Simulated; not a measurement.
# Li2TaBr: from a guess to a relaxed structure, part 3 of 3

Where does this trial cell of Li2TaBr go when cell and atoms are let free?

DFT PBE, scalar-relativistic, plane waves, PAW. Earlier steps stand in the parts before.

### Step 6. Relaxation on the finer mesh

The end of the coarse run is made exact in the group found at a tolerance of 0.06 Å and reduced to its primitive cell.

Contents of input.yaml:

```yaml
crystal:
  lattice:
    - [3.1418377795, 0.0, 0.0]
    - [-1.5709188897, 2.7209113316, 0.0]
    - [0.0, 0.0, 8.6102576956]
  atoms:
    - { symbol: Li, position: [0.3333333333, 0.6666666667, 0.7986322673] }
    - { symbol: Li, position: [0.6666666667, 0.3333333333, 0.2013677327] }
    - { symbol: Ta, position: [0.0, 0.0, 0.5] }
    - { symbol: Br, position: [0.0, 0.0, 0.0] }
basis:
  ecutwfc: 420
kpoints:
  mp_grid: { grid: [18, 18, 6] }
hamiltonian:
  xc: pbe
scf:
  occupations: { method: gaussian, width: 0.1 }
output:
  forces: true
  stress: true
  eigenvalues: true
  write_density: true
  write_potential: true
  elf: true
  volumetric_format: npy
relax:
  adjacent_minimum: "off"
  f_tol: 0.01
  max_steps: 80
  cell: { stress_tol: 0.05 }
```

The run is started by

```sh
> dft run input.yaml --threads 1 --pin off --max-ram 2048MiB --backend cpu --events-out ev --progress --plain --runs-dir out
```

What it wrote:

```text
Warning: RAYON_NUM_THREADS=1 ignored (pool sized by the plan → 1); use --threads N
[... 10 set-up lines as earlier in the session ...]
Crystal: 4 atoms, lattice volume = 73.606 Å³
Basis set: ecut = 420 eV, 1421 PW (Γ), exchange–correlation on 48×48×120 points (8 copies of the dense FFT grid, shifted against one another)
Bands: 17, of which v1, the nominal top of the filled ones, is band 13 counted from 1 (12 counted from 0)
[... 1 set-up line as earlier in the session ...]
Space group: P-3m1 (ITA 164), of the structure as read, at distance tolerance 4.2e-5 Å
k-points: 202 of 1944
[... 10 set-up lines as earlier in the session ...]
SCF iter   1: F=—  HF=-13125.207443 eV  |F-HF|=—  |Δ(HF+E_count)|=         —  Δρ=3.19e-3  dr2=2.19e-2  ethr=1.77e-3  ⟨swp⟩=6.0  Hψ=18443  notcnv=0
preconditioner: auto → none  [metal: Δε(μ)=0.005 eV  Ē_g=4.940 eV  σ=0.100 eV  W_gap=0.03  n_scr=6 (ndim 8)  ℏωp=15.0 eV  f_vac=0.000  D(μ)=2.58/eV (n_scr^D=24)  sad-step TF]
SCF iter   2: F=—  HF=-13125.206761 eV  |F-HF|=—  |Δ(HF+E_count)|=   6.82e-4  Δρ=2.15e-3  dr2=1.87e-2  ethr=8.42e-5  ⟨swp⟩=1.0  Hψ=5053  notcnv=0
SCF iter   3: F=—  HF=-13125.202999 eV  |F-HF|=—  |Δ(HF+E_count)|=   3.76e-3  Δρ=1.40e-3  dr2=2.58e-3  ethr=7.19e-5  ⟨swp⟩=2.0  Hψ=4177  notcnv=0
SCF iter   4: F=—  HF=-13125.202413 eV  |F-HF|=—  |Δ(HF+E_count)|=   5.87e-4  Δρ=5.24e-4  dr2=3.69e-4  ethr=9.94e-6  ⟨swp⟩=2.3  Hψ=6652  notcnv=0
SCF iter   5: F=—  HF=-13125.202366 eV  |F-HF|=—  |Δ(HF+E_count)|=   4.71e-5  Δρ=1.21e-4  dr2=1.90e-5  ethr=1.42e-6  ⟨swp⟩=1.3  Hψ=3527  notcnv=0
SCF iter   6: F=—  HF=-13125.202381 eV  |F-HF|=—  |Δ(HF+E_count)|=   1.52e-5  Δρ=2.30e-5  dr2=6.49e-7  ethr=7.29e-8  ⟨swp⟩=2.2  Hψ=4391  notcnv=0
SCF iter   7: F=-13125.202381 eV  HF=-13125.202381 eV  |F-HF|=6.73e-11  |Δ(HF+E_count)|=   2.85e-8  Δρ=2.48e-6  dr2=4.61e-9  ethr=3.85e-10  ⟨swp⟩=10.7  Hψ=24795  notcnv=0
SCF 1 converged in 7 iterations: F = -13125.202381 eV  dr2 = 4.61e-9
relax step   1: F+E_penalty+E_count = -13125.20238069 eV  Δ(F+E_penalty+E_count) = +0.000e0 eV  max|allowed force component| = 4.289e-2 eV/Å  Δτ_max = 0.0000 Å  P = +0.091 GPa  Ω = 73.606 Å³  (7 SCF iters, dr2 threshold 1.00e-7 eV, accepted)
Crystal: 4 atoms, lattice volume = 74.182 Å³
Basis set: ecut = 420 eV, 1409 PW (Γ), exchange–correlation on 48×48×120 points (8 copies of the dense FFT grid, shifted against one another)
[... 2 set-up lines as earlier in the session ...]
iter 1 solved again at ethr=8.78e-6 eV; its pass at ethr=3.10e-3 eV (dr2=2.28e-3 eV) is discarded
SCF iter   1: F=—  HF=-13125.203529 eV  |F-HF|=—  |Δ(HF+E_count)|=         —  Δρ=1.49e-3  dr2=2.15e-3  ethr=8.78e-6  ⟨swp⟩=2.0  Hψ=22888  notcnv=0
preconditioner: auto → none  [metal: Δε(μ)=0.014 eV  Ē_g=5.859 eV  σ=0.100 eV  W_gap=0.08  n_scr=6 (ndim 8)  ℏωp=15.5 eV  f_vac=0.000  D(μ)=2.53/eV (n_scr^D=24)]
SCF iter   2: F=—  HF=-13125.202985 eV  |F-HF|=—  |Δ(HF+E_count)|=   5.44e-4  Δρ=5.99e-4  dr2=5.04e-4  ethr=8.27e-6  ⟨swp⟩=2.2  Hψ=4403  notcnv=0
SCF iter   3: F=—  HF=-13125.202929 eV  |F-HF|=—  |Δ(HF+E_count)|=   5.66e-5  Δρ=2.40e-4  dr2=5.25e-5  ethr=1.94e-6  ⟨swp⟩=1.9  Hψ=3862  notcnv=0
SCF iter   4: F=—  HF=-13125.202936 eV  |F-HF|=—  |Δ(HF+E_count)|=   7.37e-6  Δρ=5.10e-5  dr2=1.60e-6  ethr=2.02e-7  ⟨swp⟩=2.2  Hψ=4680  notcnv=0
iter 5 did not close the SCF: its close was put off for the readings that it lacked (scf_convergence_deferred on its scf_iter line)
SCF iter   5: F=-13125.202936 eV  HF=-13125.202936 eV  |F-HF|=4.23e-8  |Δ(HF+E_count)|=   3.36e-7  Δρ=1.17e-5  dr2=6.08e-8  ethr=6.15e-9  ⟨swp⟩=2.1  Hψ=4769  notcnv=0
SCF iter   6: F=-13125.202936 eV  HF=-13125.202936 eV  |F-HF|=7.42e-10  |Δ(HF+E_count)|=   4.74e-8  Δρ=1.28e-6  dr2=8.05e-10  ethr=2.34e-10  ⟨swp⟩=6.8  Hψ=21320  notcnv=0
SCF 2 converged in 6 iterations: F = -13125.202936 eV  dr2 = 8.05e-10
relax step   2: F+E_penalty+E_count = -13125.20293645 eV  Δ(F+E_penalty+E_count) = -5.558e-4 eV  max|allowed force component| = 8.024e-2 eV/Å  Δτ_max = 0.0266 Å  P = +0.097 GPa  Ω = 74.182 Å³  energy of the carried Pulay correction = -6.232e-5 eV  (6 SCF iters, dr2 threshold 4.00e-7 eV, accepted)
Crystal: 4 atoms, lattice volume = 73.945 Å³
Basis set: ecut = 420 eV, 1433 PW (Γ), exchange–correlation on 48×48×120 points (8 copies of the dense FFT grid, shifted against one another)
iter 1 solved again at ethr=1.65e-6 eV; its pass at ethr=3.10e-3 eV (dr2=4.28e-4 eV) is discarded
SCF iter   1: F=—  HF=-13125.205483 eV  |F-HF|=—  |Δ(HF+E_count)|=         —  Δρ=7.29e-4  dr2=4.40e-4  ethr=1.65e-6  ⟨swp⟩=3.0  Hψ=21743  notcnv=0
preconditioner: auto → none  [metal: Δε(μ)=0.003 eV  Ē_g=6.170 eV  σ=0.100 eV  W_gap=0.02  n_scr=6 (ndim 8)  ℏωp=15.8 eV  f_vac=0.000  D(μ)=2.62/eV (n_scr^D=24)]
SCF iter   2: F=—  HF=-13125.205391 eV  |F-HF|=—  |Δ(HF+E_count)|=   9.21e-5  Δρ=2.97e-4  dr2=1.07e-4  ethr=1.65e-6  ⟨swp⟩=2.2  Hψ=4461  notcnv=0
SCF iter   3: F=—  HF=-13125.205405 eV  |F-HF|=—  |Δ(HF+E_count)|=   1.47e-5  Δρ=1.27e-4  dr2=1.11e-5  ethr=4.12e-7  ⟨swp⟩=1.8  Hψ=3745  notcnv=0
iter 4 did not close the SCF: its close was put off for the readings that it lacked (scf_convergence_deferred on its scf_iter line)
SCF iter   4: F=-13125.205404 eV  HF=-13125.205404 eV  |F-HF|=1.03e-7  |Δ(HF+E_count)|=   1.18e-6  Δρ=1.96e-5  dr2=3.14e-7  ethr=4.27e-8  ⟨swp⟩=2.3  Hψ=4828  notcnv=0
iter 5 did not close the SCF: its close was put off for the readings that it lacked (scf_convergence_deferred on its scf_iter line)
SCF iter   5: F=-13125.205404 eV  HF=-13125.205404 eV  |F-HF|=4.79e-9  |Δ(HF+E_count)|=   2.30e-8  Δρ=4.43e-6  dr2=9.35e-9  ethr=1.21e-9  ⟨swp⟩=2.0  Hψ=4708  notcnv=0
SCF iter   6: F=-13125.205404 eV  HF=-13125.205404 eV  |F-HF|=1.04e-10  |Δ(HF+E_count)|=   5.97e-9  Δρ=5.58e-7  dr2=1.61e-10  ethr=3.60e-11  ⟨swp⟩=6.1  Hψ=20096  notcnv=0
SCF 3 converged in 6 iterations: F = -13125.205404 eV  dr2 = 1.61e-10
relax step   3: F+E_penalty+E_count = -13125.20540417 eV  Δ(F+E_penalty+E_count) = -2.468e-3 eV  max|allowed force component| = 1.017e-2 eV/Å  Δτ_max = 0.0149 Å  P = +0.065 GPa  Ω = 73.945 Å³  energy of the carried Pulay correction = -3.673e-5 eV  (6 SCF iters, dr2 threshold 4.00e-7 eV, accepted)
Crystal: 4 atoms, lattice volume = 73.987 Å³
iter 1 solved again at ethr=3.41e-8 eV; its pass at ethr=3.10e-3 eV (dr2=8.86e-6 eV) is discarded
SCF iter   1: F=—  HF=-13125.205407 eV  |F-HF|=—  |Δ(HF+E_count)|=         —  Δρ=5.05e-5  dr2=8.66e-6  ethr=3.41e-8  ⟨swp⟩=2.4  Hψ=19050  notcnv=0
preconditioner: auto → none  [metal: Δε(μ)=0.001 eV  Ē_g=6.086 eV  σ=0.100 eV  W_gap=0.01  n_scr=6 (ndim 8)  ℏωp=15.8 eV  f_vac=0.000  D(μ)=2.61/eV (n_scr^D=24)]
SCF iter   2: F=—  HF=-13125.205428 eV  |F-HF|=—  |Δ(HF+E_count)|=   2.08e-5  Δρ=2.68e-5  dr2=7.32e-7  ethr=3.33e-8  ⟨swp⟩=2.0  Hψ=3988  notcnv=0
SCF iter   3: F=—  HF=-13125.205428 eV  |F-HF|=—  |Δ(HF+E_count)|=   1.83e-7  Δρ=1.12e-5  dr2=2.09e-7  ethr=2.81e-9  ⟨swp⟩=2.4  Hψ=5211  notcnv=0
iter 4 did not close the SCF: its close was put off for the readings that it lacked (scf_convergence_deferred on its scf_iter line)
SCF iter   4: F=-13125.205428 eV  HF=-13125.205428 eV  |F-HF|=1.31e-9  |Δ(HF+E_count)|=   2.30e-8  Δρ=2.63e-6  dr2=3.96e-9  ethr=8.02e-10  ⟨swp⟩=2.1  Hψ=4287  notcnv=0
iter 5 did not close the SCF: its close was put off for the readings that it lacked (scf_convergence_deferred on its scf_iter line)
SCF iter   5: F=-13125.205428 eV  HF=-13125.205428 eV  |F-HF|=4.37e-11  |Δ(HF+E_count)|=   1.51e-9  Δρ=5.18e-7  dr2=1.81e-10  ethr=1.52e-11  ⟨swp⟩=2.4  Hψ=5006  notcnv=0
SCF iter   6: F=-13125.205428 eV  HF=-13125.205428 eV  |F-HF|=5.46e-12  |Δ(HF+E_count)|=  7.82e-11  Δρ=5.75e-8  dr2=2.13e-12  ethr=1.00e-12  ⟨swp⟩=4.9  Hψ=17173  notcnv=0
SCF 4 converged in 6 iterations: F = -13125.205428 eV  dr2 = 2.13e-12
relax step   4: F+E_penalty+E_count = -13125.20542785 eV  Δ(F+E_penalty+E_count) = -2.367e-5 eV  max|allowed force component| = 4.772e-3 eV/Å  Δτ_max = 0.0009 Å  P = +0.030 GPa  Ω = 73.987 Å³  energy of the carried Pulay correction = -4.126e-5 eV  (6 SCF iters, accepted)
Crystal: 4 atoms, lattice volume = 74.028 Å³
iter 1 solved again at ethr=2.60e-8 eV; its pass at ethr=3.10e-3 eV (dr2=6.75e-6 eV) is discarded
SCF iter   1: F=—  HF=-13125.205411 eV  |F-HF|=—  |Δ(HF+E_count)|=         —  Δρ=4.26e-5  dr2=6.21e-6  ethr=2.60e-8  ⟨swp⟩=2.0  Hψ=19121  notcnv=0
preconditioner: auto → none  [metal: Δε(μ)=0.001 eV  Ē_g=6.081 eV  σ=0.100 eV  W_gap=0.01  n_scr=6 (ndim 8)  ℏωp=15.8 eV  f_vac=0.000  D(μ)=2.61/eV (n_scr^D=24)]
SCF iter   2: F=—  HF=-13125.205434 eV  |F-HF|=—  |Δ(HF+E_count)|=   2.31e-5  Δρ=2.34e-5  dr2=5.82e-7  ethr=2.39e-8  ⟨swp⟩=2.2  Hψ=4357  notcnv=0
SCF iter   3: F=—  HF=-13125.205433 eV  |F-HF|=—  |Δ(HF+E_count)|=   1.46e-7  Δρ=9.81e-6  dr2=1.64e-7  ethr=2.24e-9  ⟨swp⟩=2.2  Hψ=4856  notcnv=0
iter 4 did not close the SCF: its close was put off for the readings that it lacked (scf_convergence_deferred on its scf_iter line)
SCF iter   4: F=-13125.205433 eV  HF=-13125.205433 eV  |F-HF|=9.53e-10  |Δ(HF+E_count)|=   1.83e-8  Δρ=2.56e-6  dr2=4.06e-9  ethr=6.30e-10  ⟨swp⟩=2.0  Hψ=4262  notcnv=0
iter 5 did not close the SCF: its close was put off for the readings that it lacked (scf_convergence_deferred on its scf_iter line)
SCF iter   5: F=-13125.205433 eV  HF=-13125.205433 eV  |F-HF|=3.64e-11  |Δ(HF+E_count)|=   1.10e-9  Δρ=5.52e-7  dr2=1.94e-10  ethr=1.56e-11  ⟨swp⟩=2.1  Hψ=5725  notcnv=0
SCF iter   6: F=-13125.205433 eV  HF=-13125.205433 eV  |F-HF|=0.00e0  |Δ(HF+E_count)|=  8.00e-11  Δρ=4.81e-8  dr2=1.04e-12  ethr=1.00e-12  ⟨swp⟩=4.7  Hψ=16688  notcnv=0
SCF 5 converged in 6 iterations: F = -13125.205433 eV  dr2 = 1.04e-12
relax step   5: F+E_penalty+E_count = -13125.20543344 eV  Δ(F+E_penalty+E_count) = -5.594e-6 eV  max|allowed force component| = 1.242e-4 eV/Å  Δτ_max = 0.0008 Å  P = +0.001 GPa  Ω = 74.028 Å³  energy of the carried Pulay correction = -4.565e-5 eV  (6 SCF iters, accepted)
Initial wavefunctions: pseudopotential atomic-orbital guess (no wavefunctions were taken with the density)
iter 1 solved again at ethr=2.70e-8 eV; its pass at ethr=3.10e-3 eV (dr2=7.01e-6 eV) is discarded
SCF iter   1: F=—  HF=-13125.205395 eV  |F-HF|=—  |Δ(HF+E_count)|=         —  Δρ=9.25e-5  dr2=1.39e-7  ethr=2.70e-8  ⟨swp⟩=4.3  Hψ=29536  notcnv=0
preconditioner: auto → none  [metal: Δε(μ)=0.001 eV  Ē_g=6.079 eV  σ=0.100 eV  W_gap=0.01  n_scr=6 (ndim 8)  ℏωp=15.8 eV  f_vac=0.000  D(μ)=2.61/eV (n_scr^D=24)]
SCF iter   2: F=—  HF=-13125.205470 eV  |F-HF|=—  |Δ(HF+E_count)|=   7.48e-5  Δρ=4.63e-5  dr2=3.47e-8  ethr=5.36e-10  ⟨swp⟩=2.0  Hψ=5863  notcnv=0
SCF iter   3: F=—  HF=-13125.205487 eV  |F-HF|=—  |Δ(HF+E_count)|=   1.71e-5  Δρ=9.77e-7  dr2=4.28e-10  ethr=1.34e-10  ⟨swp⟩=2.0  Hψ=5748  notcnv=0
iter 4 did not close the SCF: its close was put off for the readings that it lacked (scf_convergence_deferred on its scf_iter line)
SCF iter   4: F=-13125.205487 eV  HF=-13125.205487 eV  |F-HF|=1.06e-10  |Δ(HF+E_count)|=   2.81e-9  Δρ=3.19e-7  dr2=3.58e-11  ethr=1.65e-12  ⟨swp⟩=2.0  Hψ=4854  notcnv=0
iter 5 did not close the SCF: its close was put off for the readings that it lacked (scf_convergence_deferred on its scf_iter line)
SCF iter   5: F=-13125.205487 eV  HF=-13125.205487 eV  |F-HF|=1.82e-12  |Δ(HF+E_count)|=  1.02e-10  Δρ=1.06e-7  dr2=1.36e-11  ethr=1.00e-12  ⟨swp⟩=1.0  Hψ=3434  notcnv=0
SCF iter   6: F=-13125.205487 eV  HF=-13125.205487 eV  |F-HF|=3.64e-12  |Δ(HF+E_count)|=  5.46e-12  Δρ=3.28e-8  dr2=1.34e-12  ethr=1.00e-12  ⟨swp⟩=5.1  Hψ=15362  notcnv=0
SCF 6 converged in 6 iterations: F = -13125.205487 eV  dr2 = 1.34e-12
relax step   6: F+E_penalty+E_count = -13125.20548673 eV  Δ(F+E_penalty+E_count) = -5.329e-5 eV  max|allowed force component| = 1.270e-4 eV/Å  Δτ_max = 0.0000 Å  P = +0.002 GPa  Ω = 74.028 Å³  stress off target by 3.57e-3 GPa  SCF on the basis re-selected at this cell (its energy is not comparable with the rows above)  (6 SCF iters)
basis re-selected at this cell: Δ(F+E_penalty+E_count) = -5.329e-5 eV, ΔP = +0.000 GPa vs the last step (what re-selecting the basis moved, of the pressure what is left beyond the Pulay correction that the steps carried, after the strain that the cell walked since its last selection, with what the two solves' SCF thresholds leave and, on support functions, any second-order correction that the steps lacked; it is no measure of the basis error at this ecutwfc). This SCF's stress stands 3.57e-3 GPa from its target on what of the cell is left free (relax.cell.stress_tol is 5.00e-2 GPa) and its largest allowed force component is 1.27e-4 eV/Å (relax.f_tol is 1.00e-2 eV/Å): within both
SCF converged after 6 iterations
Free energy (F): -13125.205487 eV
Harris-Foulkes:  -13125.205487 eV  (|F-HF|=3.64e-12)
Internal energy: -13125.192426 eV  (E = F + TS)
E sigma→0 (E₀):  -13125.198956 eV
Entropy (-TS):   -0.013061 eV (-3.265 meV/atom)
Fermi energy:    7.580243 eV
--- Per-component energies (eV) ---
  E_band       = -395.010055
  E_kinetic    = 540.756312
  E_local      = -1469.780604  (includes V_loc(G=0)·N_el)
  E_nonlocal   = 18.167849
  E_hartree    = 498.769176
  E_xc         = -503.221801
  E_vxc        = -333.635650  (∫ρ·V_xc dr)
  E_paw        = -10684.012959  (= ΣΔE_a)
  E_vpaw       = -148.056501  (= ΣTr[D̂ρ^β])
  E_aug_tail   = 0.000176  (compensation charges beyond the density's cutoff)
  E_ewald      = -1525.870574
  E_smearing   = -0.013061  (= −TS)
  E_closure    = 0.000000  (closes the sum)
  Σ components = -13125.205487   (vs F -13125.205487, Δ=0.00e0)
--- Forces (eV/Å), atoms counted from 1 ---
  atom   1  Li     0.00000000    -0.00000000     0.00012703
  atom   2  Li    -0.00000000     0.00000000    -0.00012703
  atom   3  Ta    -0.00000000     0.00000000     0.00000000
  atom   4  Br     0.00000000    -0.00000000     0.00000000
  max |Σ_I F_I| component: 5.78e-19 eV/Å
--- Stress (GPa, compression-positive) ---
        0.000911       0.000000       0.000000
        0.000000       0.000911      -0.000000
        0.000000      -0.000000       0.003566
  P = ⅓ Tr σ = 0.0018 GPa (0.018 kbar)
--- Band table (eV; the first three rows and the last of 202) ---
  k-point 0: bands = ["-60.6748", "-38.4219", "-38.4211", "-27.2504", "-26.7661", "-26.7661", "-9.1511", "1.8504", "1.8958", "6.1609", "6.8166", "7.3288", "7.3288", "8.4035", "8.4035", "10.5642", "10.5642"]
  k-point 1: bands = ["-60.6748", "-38.4219", "-38.4211", "-27.2504", "-26.7661", "-26.7661", "-9.1511", "1.6640", "2.1085", "6.1511", "6.7506", "7.3286", "7.3286", "8.4035", "8.4035", "10.5650", "10.5650"]
  k-point 2: bands = ["-60.6748", "-38.4220", "-38.4211", "-27.2504", "-26.7661", "-26.7661", "-9.1511", "1.5250", "2.3023", "6.1240", "6.6294", "7.3283", "7.3283", "8.4036", "8.4036", "10.5666", "10.5666"]
  k-point 201: bands = ["-60.6425", "-38.4101", "-38.4101", "-27.1814", "-27.0841", "-27.0841", "-7.2832", "2.3638", "2.3638", "3.6763", "7.0373", "7.0373", "7.2170", "7.2170", "8.3147", "11.0420", "11.4072"]
--- Relaxed structure (5 steps of the walk, 5 accepted, 1 SCFs on fresh bases) ---
  F+E_penalty+E_count = -13125.20548673 eV   max|allowed force component| = 1.270e-4 eV/Å   (the final SCF, on the basis selected at the relaxed cell)
  cell:  # Å, volume = 74.0278 Å³
    - [3.1337640302164376, -2.8793373525024822e-11, 4.852419125095935e-19]
    - [-1.566882015083283, 2.713919259647737, 4.852419124941484e-19]
    - [1.3298133782571054e-18, 2.3033043356283643e-18, 8.704251301628304]
  atoms:
    - { symbol: Li, position: [0.3333333333333333, 0.6666666666666667, 0.7997892334796369] }
    - { symbol: Li, position: [0.6666666666666667, 0.33333333333333337, 0.20021076652036315] }
    - { symbol: Ta, position: [7.703719777548943e-34, -9.62964972193618e-35, 0.5] }
    - { symbol: Br, position: [-5.379368216848442e-34, -2.0852275984083373e-35, 1.0073586281066144e-19] }
```

Wall time 94 s (1 thread of Arm Neoverse V1, shared host); peak memory 0.52 GiB.

Relaxation path:

| step | E - E(step 1) (eV/cell) | largest force component (eV/Å) | pressure (GPa) | volume (Å³) |
| --- | --- | --- | --- | --- |
| 1 | 0.0000 | 0.0429 | 0.09 | 73.61 |
| 2 | -0.0006 | 0.0802 | 0.10 | 74.18 |
| 3 | -0.0030 | 0.0102 | 0.06 | 73.95 |
| 4 | -0.0030 | 0.0048 | 0.03 | 73.99 |
| 5 | -0.0031 | 0.0001 | 0.00 | 74.03 |
| 6 | -0.0031 | 0.0001 | 0.00 | 74.03 |

Step 1 is the start. Step 6 repeats the geometry before it on a plane-wave basis chosen anew for that cell, so its energy need not be comparable with the rows above.

|  | before | after | change |
| --- | --- | --- | --- |
| a (Å) | 3.142 | 3.134 | -0.3 % |
| b (Å) | 3.142 | 3.134 | -0.3 % |
| c (Å) | 8.610 | 8.704 | +1.1 % |
| volume (Å³/atom) | 18.40 | 18.51 | +0.6 % |
| shortest distance (Å) | 2.509 | 2.512 | +0.1 % |
| space group (0.01 Å) | P-3m1 | P-3m1 | same |

Forces and stress were held to the start's 12 operations: a distortion of lower symmetry was not tested.

Density in a lattice plane of the grid's cell (edges 3.13 and 8.70 Å, at 0.000 of the third edge), which holds Ta and Br.

Ten even steps from '0' (0.05 e/Å³) to '9' (4.51 e/Å³):
```
12100012
11000001
00000000
00000000
00000000
00000000
00000000
21000001
97200027
69300039
97200027
21000001
00000000
00000000
00000000
00000000
00000000
11000001
12100012
01200021
```
Columns run along the first of these edges and rows up along the second, over one cell in 8 and 20 even steps from the bottom left corner. Atoms in the plane (fractional): Ta at (0.00, 0.50), Br at (1.00, 0.00).

ELF in the same plane.

Ten even steps from ' ' (0.00) to '@' (0.88):
```
::**@@**..**@@**
@@@@%%==..==@@@@
####++..  ..++##
::::..      ..::
::::::      ::::
----==++++++==--
::::--++**++--::
++==..--++--..==
**%%==::==::==%%
  **##::--::##**
**%%==::==::==%%
++==..--++--..==
::::--++**++--::
----==++++++==--
::::::      ::::
::::..      ..::
####++..  ..++##
@@@@@@==..==%%@@
::**@@**..**@@**
  ..@@##..##@@..
```
Columns run along the first of these edges and rows up along the second, over one cell in 8 and 20 even steps from the bottom left corner. Atoms in the plane (fractional): Ta at (0.00, 0.50), Br at (1.00, 0.00).

Both are smooth fields of the valence electrons: close to the nuclei they are not physical.

Outside the cores ELF peaks at 0.89 in the shell around Br, 0.9 Å from Br; 0.65 beside Li, off the lines to its neighbours, 1.6 Å from Li; 0.61 between the atoms, 2.1 Å from Li.

### Step 7. A run with other settings

Contents of input.yaml:

```yaml
crystal:
  lattice:
    - [3.1337640302, 0.0, 0.0]
    - [-1.5668820151, 2.7139192596, 0.0]
    - [0.0, 0.0, 8.7042513016]
  atoms:
    - { symbol: Li, position: [0.3333333333, 0.6666666667, 0.7997892335] }
    - { symbol: Li, position: [0.6666666667, 0.3333333333, 0.2002107665] }
    - { symbol: Ta, position: [0.0, 0.0, 0.5] }
    - { symbol: Br, position: [0.0, 0.0, 0.0] }
basis:
  ecutwfc: 420
kpoints:
  mp_grid: { grid: [18, 18, 6] }
hamiltonian:
  xc: pbe
scf:
  occupations: { method: gaussian, width: 0.1 }
  max_iter: 60
output:
  forces: true
  eigenvalues: true
  stress: true
ecutwfc: 60
```

The run is started by

```sh
> dft run input.yaml --threads 1 --pin off --max-ram 2048MiB --backend cpu --events-out ev --progress --plain --runs-dir out
```

What it wrote:

```text
Error: YAML parse error: error: line 24 column 1: unknown field `ecutwfc`, expected one of crystal, accuracy, basis, kpoints, hamiltonian, magnetization, projection, total_charge, correlation, batch, efield, external_charges, scf, relax, neb, saddle, md, ramp, phonons, dielectric, real_time, elastic, magnetic_configurations, gw, evaluate, workflow, output, checkpoint, execution
  --> <input>:24:1
   |
22 |   eigenvalues: true
23 |   stress: true
24 | ecutwfc: 60
   | ^ unknown field `ecutwfc`, expected one of crystal, accuracy, basis, kpoints, hamiltonian, magnetization, projection, total_charge, correlation, batch, efield, external_charges, scf, relax, neb, saddle, md, ramp, phonons, dielectric, real_time, elastic, magnetic_configurations, gw, evaluate, workflow, output, checkpoint, execution
```

It took 0.03 s on 1 thread of Arm Neoverse V1, shared host; peak memory 0.022 GiB.

### Step 8. What went wrong

Nothing was computed: the input was turned down at the start. The line that matters: «line 24 column 1: unknown field `ecutwfc`, expected one of crystal, accuracy, basis, kpoints, hamiltonian, magnetization, ...»

The suspect setting: ecutwfc is 60. A setting was typed under another program's name, or in the wrong section.

Fix: delete ecutwfc.

### Step 9. Summary of results

The summary covers parts 1 to 3. Changes of volume or cell count from the first structure of part 1.

| quantity | value |
| --- | --- |
| symmetry at the end (tolerance 0.05 Å) | space group P-3m1 (No. 164) |
| conventional cell | a = 3.134 Å, b = 3.134 Å, c = 8.704 Å, α = 90.00°, β = 90.00°, γ = 120.00° |
| volume | 18.51 Å³/atom |
| energy over the elements | -0.10 eV/atom |
| gap on the mesh | none (metal) |

**Reading.** The space group P-3m1 (No. 164) is kept, and the volume per atom shrinks by 15.0 % from the first guess. It lies below the elements, which doesn't yet make it stable: competing phases were not computed in this session. No finished test with a distortion of lower symmetry is shown, so the end may be a saddle point. Spin-orbit coupling is left out for Ta. Other magnetic orders were not searched.
